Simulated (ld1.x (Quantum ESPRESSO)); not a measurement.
# Rhodium: generating and testing a PAW potential

Do these settings give a usable potential? It is generated, then checked for transferability, scattering, ghosts and hardness.

The numbers are computed with ld1.x (Quantum ESPRESSO) 7.5 (PBE, scalar-relativistic, spin-unpolarised reference atom).

### 1 Settings

Typed settings, in words:

- element: rhodium (Rh, Z = 45)
- type: PAW
- frozen core: [Kr]
- valence charge: 9
- reference configuration: 4d8 5s1 5p0
- partial waves: 5s (bound): rcut 2.05, rcutus 2.50 bohr; 5s channel at 1.15 Ry: rcut 2.05, rcutus 2.50 bohr; 5p (bound, empty): rcut 2.40, rcutus 3.10 bohr; 5p channel at 0.3 Ry: rcut 2.40, rcutus 3.10 bohr; 4d (bound): rcut 1.65, rcutus 1.90 bohr; 4d channel at 0.05 Ry: rcut 1.65, rcutus 1.90 bohr
- local potential: all-electron potential smoothed inside 1.50 bohr (lloc = -1)
- core correction: Bessel-smoothed model core, default radius (core density twice the valence density)
- augmentation charge: BG, radius 1.55 bohr

The outer shells as boxes (Hund's rule for the drawing; the calculation is spin-unpolarised):

```
[Kr] core
4d [↑↓][↑↓][↑↓][↑ ][↑ ]
5s [↑ ]
5p [  ][  ][  ]
```

An earlier all-electron run gives the scale for the radii.

All-electron outer shells of the reference configuration (PBE, scalar-relativistic, ld1.x):

| shell | level (eV) | outermost node (bohr) | outermost maximum (bohr) |
| --- | --- | --- | --- |
| 4s | -82.49 | 0.47 | 0.88 |
| 4p | -50.42 | 0.47 | 0.94 |
| 4d | -5.94 | 0.46 | 1.14 |
| 5s | -4.30 | 1.19 | 2.63 |
| 5p | -0.85 | 1.35 | 3.93 |

### 2 Generating the potential

The input, Rh.in:

```
 &input
   title='Rh', zed=45., rel=1, dft='PBE', iswitch=3,
   config='[Kr] 4d8 5s1 5p0',
   nld=3, rlderiv=3.35, eminld=-2.0, emaxld=5.0, deld=0.02
 /
 &inputp
   pseudotype=3, lpaw=.true., tm=.true., lloc=-1, rcloc=1.50,
   nlcc=.true., new_core_ps=.true.,
   which_augfun='BG', rmatch_augfun=1.55,
   file_pseudopw='Rh.UPF', file_wfcaegen='ae.wfc', file_wfcncgen='nc.wfc', file_beta='beta', file_chi='chi', file_wfcusgen='us.wfc'
 /
6
5S  1  0   1.00   0.00  2.05  2.50  0.0
5S  1  0   0.00   1.15  2.05  2.50  0.0
5P  2  1   0.00   0.00  2.40  3.10  0.0
5P  2  1   0.00   0.30  2.40  3.10  0.0
4D  3  2   8.00   0.00  1.65  1.90  0.0
4D  3  2   0.00   0.05  1.65  1.90  0.0
 &test
   configts(1)='4d8 5s1 5p0'
 /
```

Command:

```sh
ld1.x < Rh.in > Rh.out
```

Output in Rh.out (without the banner and most projector matrices):

```text
     Program LD1 v.7.5
     --------------------------- All-electron run ----------------------------

     Rh
     scalar relativistic calculation

     atomic number is 45.00
     dft =PBE   lsd =0 sic =0 latt =0  beta=0.20 tr2=1.0E-14
     Exchange-correlation= PBE
                           (   1   4   3   4   0   0   0)
     mesh =1233 r(mesh) =  98.82371 a.u. xmin = -7.00 dx = 0.01250
     1 Ry =  13.60569312 eV, c = 137.03599908

     n l     nl                  e(Ry)          e(Ha)          e(eV)
     1 0     1S 1( 2.00)     -1693.3289      -846.6645    -23038.9134
     2 0     2S 1( 2.00)      -245.4905      -122.7453     -3340.0684
     2 1     2P 1( 6.00)      -220.0045      -110.0023     -2993.3141
     3 0     3S 1( 2.00)       -43.8678       -21.9339      -596.8524
     3 1     3P 1( 6.00)       -35.4892       -17.7446      -482.8551
     4 0     4S 1( 2.00)        -6.0632        -3.0316       -82.4943
     4 1     4P 1( 6.00)        -3.7058        -1.8529       -50.4205
     3 2     3D 1(10.00)       -22.0941       -11.0470      -300.6054
     4 2     4D 1( 8.00)        -0.4366        -0.2183        -5.9401
     5 0     5S 1( 1.00)        -0.3160        -0.1580        -4.3000
     5 1     5P 1( 0.00)        -0.0625        -0.0313        -0.8508

     final scf error:  2.7E-15 reached in  34 iterations

     Etot =   -9568.237170 Ry,   -4784.118585 Ha, -130182.498656 eV

     Ekin =    9909.476171 Ry,    4954.738085 Ha,  134825.291786 eV
     Encl =  -23095.705631 Ry,  -11547.852816 Ha, -314233.083280 eV
     Eh   =    3894.991096 Ry,    1947.495548 Ha,   52994.053563 eV
     Exc  =    -276.998804 Ry,    -138.499402 Ha,   -3768.760725 eV

     normalization and overlap integrals

     s(1S/1S) =  1.000000  <r> =   0.0326  <r2> =    0.0014  r(max) =   0.0211
     s(2S/2S) =  1.000000  <r> =   0.1419  <r2> =    0.0237  r(max) =   0.1201
     s(2P/2P) =  1.000000  <r> =   0.1237  <r2> =    0.0187  r(max) =   0.0959
     s(3S/3S) =  1.000000  <r> =   0.3906  <r2> =    0.1746  r(max) =   0.3520
     s(3P/3P) =  1.000000  <r> =   0.3905  <r2> =    0.1772  r(max) =   0.3433
     s(4S/4S) =  1.000000  <r> =   0.9803  <r2> =    1.0896  r(max) =   0.8766
     s(4P/4P) =  1.000000  <r> =   1.0819  <r2> =    1.3435  r(max) =   0.9449
     s(3D/3D) =  1.000000  <r> =   0.3704  <r2> =    0.1640  r(max) =   0.2918
     s(4D/4D) =  1.000000  <r> =   1.5921  <r2> =    3.1759  r(max) =   1.1398
     s(5S/5S) =  1.000000  <r> =   3.3065  <r2> =   12.7169  r(max) =   2.6336
     s(5P/5P) =  1.000000  <r> =   5.3143  <r2> =   34.1679  r(max) =   3.9288

     ------------------------ End of All-electron run ------------------------

     --------------------- Generating PAW atomic setup --------------------

      Generating local potential from pseudized AE potential:
      Matching radius rcloc =   1.5000

      Local pseudo, rcloc= 1.482 Estimated cut-off energy=    11.55 Ry

      Computing core charge for nlcc:

       r > 0.98 : true rho core
      Core charge pseudized with two Bessel functions
      Integrated core pseudo-charge :  11.22
      Wfc-us  5S rcutus= 2.505  Estimated cut-off energy=     6.95 Ry
      Wfc-us  5S rcutus= 2.505  Estimated cut-off energy=     9.48 Ry
      Wfc-us  5P rcutus= 3.137  Estimated cut-off energy=     7.38 Ry
      Wfc-us  5P rcutus= 3.137  Estimated cut-off energy=     7.92 Ry
      Wfc-us  4D rcutus= 1.903  Estimated cut-off energy=    32.07 Ry
      Wfc-us  4D rcutus= 1.903  Estimated cut-off energy=    35.03 Ry

     Required augmentation: BG   radius:    1.550000
     Message from routine us2paw:
     WARNING: using Bloechl style augmentation functions is not a good idea, as analytical overlap are not implemented in pwscf: use BESSEL or GAUSS instead.
     Message from routine us2paw:
     WARNING: using Bloechl style augmentation functions is not a good idea, as analytical overlap are not implemented in pwscf: use BESSEL or GAUSS instead.
     Message from routine us2paw:
     WARNING: using Bloechl style augmentation functions is not a good idea, as analytical overlap are not implemented in pwscf: use BESSEL or GAUSS instead.
     Message from routine us2paw:
     WARNING: using Bloechl style augmentation functions is not a good idea, as analytical overlap are not implemented in pwscf: use BESSEL or GAUSS instead.
     [... 1 repeated line left out ...]
     WARNING: using Bloechl style augmentation functions is not a good idea, as analytical overlap are not implemented in pwscf: use BESSEL or GAUSS instead.
     [... 1 repeated line left out ...]
     WARNING: using Bloechl style augmentation functions is not a good idea, as analytical overlap are not implemented in pwscf: use BESSEL or GAUSS instead.
     [... 1 repeated line left out ...]
     WARNING: using Bloechl style augmentation functions is not a good idea, as analytical overlap are not implemented in pwscf: use BESSEL or GAUSS instead.
     [... 1 repeated line left out ...]
     WARNING: using Bloechl style augmentation functions is not a good idea, as analytical overlap are not implemented in pwscf: use BESSEL or GAUSS instead.
     [... 1 repeated line left out ...]
     WARNING: using Bloechl style augmentation functions is not a good idea, as analytical overlap are not implemented in pwscf: use BESSEL or GAUSS instead.
     [... 1 repeated line left out ...]
     WARNING: using Bloechl style augmentation functions is not a good idea, as analytical overlap are not implemented in pwscf: use BESSEL or GAUSS instead.
     [... 1 repeated line left out ...]
     WARNING: using Bloechl style augmentation functions is not a good idea, as analytical overlap are not implemented in pwscf: use BESSEL or GAUSS instead.
     [... 1 repeated line left out ...]
     WARNING: using Bloechl style augmentation functions is not a good idea, as analytical overlap are not implemented in pwscf: use BESSEL or GAUSS instead.
     [... 1 repeated line left out ...]
     WARNING: using Bloechl style augmentation functions is not a good idea, as analytical overlap are not implemented in pwscf: use BESSEL or GAUSS instead.
     [... 1 repeated line left out ...]
     WARNING: using Bloechl style augmentation functions is not a good idea, as analytical overlap are not implemented in pwscf: use BESSEL or GAUSS instead.
     [... 1 repeated line left out ...]
     WARNING: using Bloechl style augmentation functions is not a good idea, as analytical overlap are not implemented in pwscf: use BESSEL or GAUSS instead.
     [... 1 repeated line left out ...]
     WARNING: using Bloechl style augmentation functions is not a good idea, as analytical overlap are not implemented in pwscf: use BESSEL or GAUSS instead.
     [... 1 repeated line left out ...]
     WARNING: using Bloechl style augmentation functions is not a good idea, as analytical overlap are not implemented in pwscf: use BESSEL or GAUSS instead.
     [... 1 repeated line left out ...]
     WARNING: using Bloechl style augmentation functions is not a good idea, as analytical overlap are not implemented in pwscf: use BESSEL or GAUSS instead.
     [... 1 repeated line left out ...]
     WARNING: using Bloechl style augmentation functions is not a good idea, as analytical overlap are not implemented in pwscf: use BESSEL or GAUSS instead.
     [... 1 repeated line left out ...]
     WARNING: using Bloechl style augmentation functions is not a good idea, as analytical overlap are not implemented in pwscf: use BESSEL or GAUSS instead.
     [... 1 repeated line left out ...]
     WARNING: using Bloechl style augmentation functions is not a good idea, as analytical overlap are not implemented in pwscf: use BESSEL or GAUSS instead.
     [... 1 repeated line left out ...]
     WARNING: using Bloechl style augmentation functions is not a good idea, as analytical overlap are not implemented in pwscf: use BESSEL or GAUSS instead.
     [... 1 repeated line left out ...]
     WARNING: using Bloechl style augmentation functions is not a good idea, as analytical overlap are not implemented in pwscf: use BESSEL or GAUSS instead.
     [... 1 repeated line left out ...]
     WARNING: using Bloechl style augmentation functions is not a good idea, as analytical overlap are not implemented in pwscf: use BESSEL or GAUSS instead.
     [... 1 repeated line left out ...]
     WARNING: using Bloechl style augmentation functions is not a good idea, as analytical overlap are not implemented in pwscf: use BESSEL or GAUSS instead.
     Gaussians generated with zeta:    12.591051

     Estimated PAW energy = -308.749229 Ryd

     The PAW screened D coefficients
     0.77678     0.95762     0.00000     0.00000     0.00000     0.00000
     0.95762     1.19255     0.00000     0.00000     0.00000     0.00000
     0.00000     0.00000     0.14819     0.20324     0.00000     0.00000
     0.00000     0.00000     0.20324     0.27945     0.00000     0.00000
     0.00000     0.00000     0.00000     0.00000    -0.34945    -0.19195
     0.00000     0.00000     0.00000     0.00000    -0.19195    -0.10116

     The PAW descreened D coefficients (US)
    -0.71138    -0.94387     0.00000     0.00000     0.00000     0.00000
    -0.94387    -1.22052     0.00000     0.00000     0.00000     0.00000
     0.00000     0.00000    -0.41902    -0.58238     0.00000     0.00000
     0.00000     0.00000    -0.58238    -0.80844     0.00000     0.00000
     0.00000     0.00000     0.00000     0.00000     4.72259     3.08689
     0.00000     0.00000     0.00000     0.00000     3.08689     2.01608

     ------------------- End of pseudopotential generation -------------------

     [... the all-electron block is printed once more ...]


     Computing logarithmic derivative in   3.36056
     Computing logarithmic derivative in   3.36056
     Computing the partial wave expansion
     R is outside the sphere for l=    0 j= 0.00
     R is outside the sphere for l=    0 j= 0.00
     R is outside the sphere for l=    1 j= 0.00
     R is outside the sphere for l=    1 j= 0.00
     R is outside the sphere for l=    2 j= 0.00
     R is outside the sphere for l=    2 j= 0.00

     ---------------------- Testing the pseudopotential ----------------------

     Rh
     scalar relativistic calculation

     atomic number is 45.00   valence charge is  9.00
     dft = SLA  PW   PBX  PBC   lsd =0 sic =0 latt =0  beta=0.20 tr2=1.0E-14
     mesh =1233 r(mesh) =  98.82371 xmin = -7.00 dx = 0.01250

     n l     nl             e AE (Ry)        e PS (Ry)    De AE-PS (Ry)
     3 2     4D   1( 8.00)       -0.43659       -0.43659        0.00000
     1 0     5S   1( 1.00)       -0.31604       -0.31604        0.00000
     2 1     5P   1( 0.00)       -0.06254       -0.06254        0.00000

     eps = 7.7E-15  iter =  3

     Etot =   -9568.237170 Ry,   -4784.118585 Ha, -130182.498656 eV
     Etotps =  -308.749243 Ry,    -154.374621 Ha,   -4200.747452 eV

     Ekin =     100.551302 Ry,      50.275651 Ha,    1368.070157 eV
     Encl =    -174.995368 Ry,     -87.497684 Ha,   -2380.933273 eV
     Ehrt =      42.693620 Ry,      21.346810 Ha,     580.876297 eV
     Ecxc =    -276.998797 Ry,    -138.499399 Ha,   -3768.760632 eV
     (Ecc =     -18.774352 Ry,      -9.387176 Ha,    -255.438068 eV)

     ---------------------- End of pseudopotential test ----------------------
```

It took 3.2 s on 1 thread of Neoverse-V1, shared host. (Generation and the later configuration tests together.)

All-electron and pseudo partial waves u(r) = r·R(r), from the program's wave files:

```tsv
r (bohr)	5s AE	5s PS
0.155	-0.0213	0.0321
0.310	0.1655	0.0651
0.465	-0.0196	0.1000
0.620	-0.2109	0.1375
0.775	-0.2685	0.1778
0.930	-0.2118	0.2210
1.085	-0.0934	0.2668
1.240	0.0447	0.3145
1.395	0.1778	0.3628
1.550	0.2942	0.4106
1.705	0.3900	0.4563
1.860	0.4650	0.4982
2.015	0.5211	0.5349
2.170	0.5607	0.5648
2.325	0.5865	0.5871
2.480	0.6006	0.6006
2.635	0.6053	0.6053
2.790	0.6025	0.6025
2.945	0.5937	0.5937
3.100	0.5801	0.5801
3.255	0.5631	0.5631
3.410	0.5433	0.5433
3.565	0.5217	0.5217
3.720	0.4989	0.4989
3.875	0.4753	0.4753
4.030	0.4514	0.4514
```

(Part 1 of 2 ends here.)
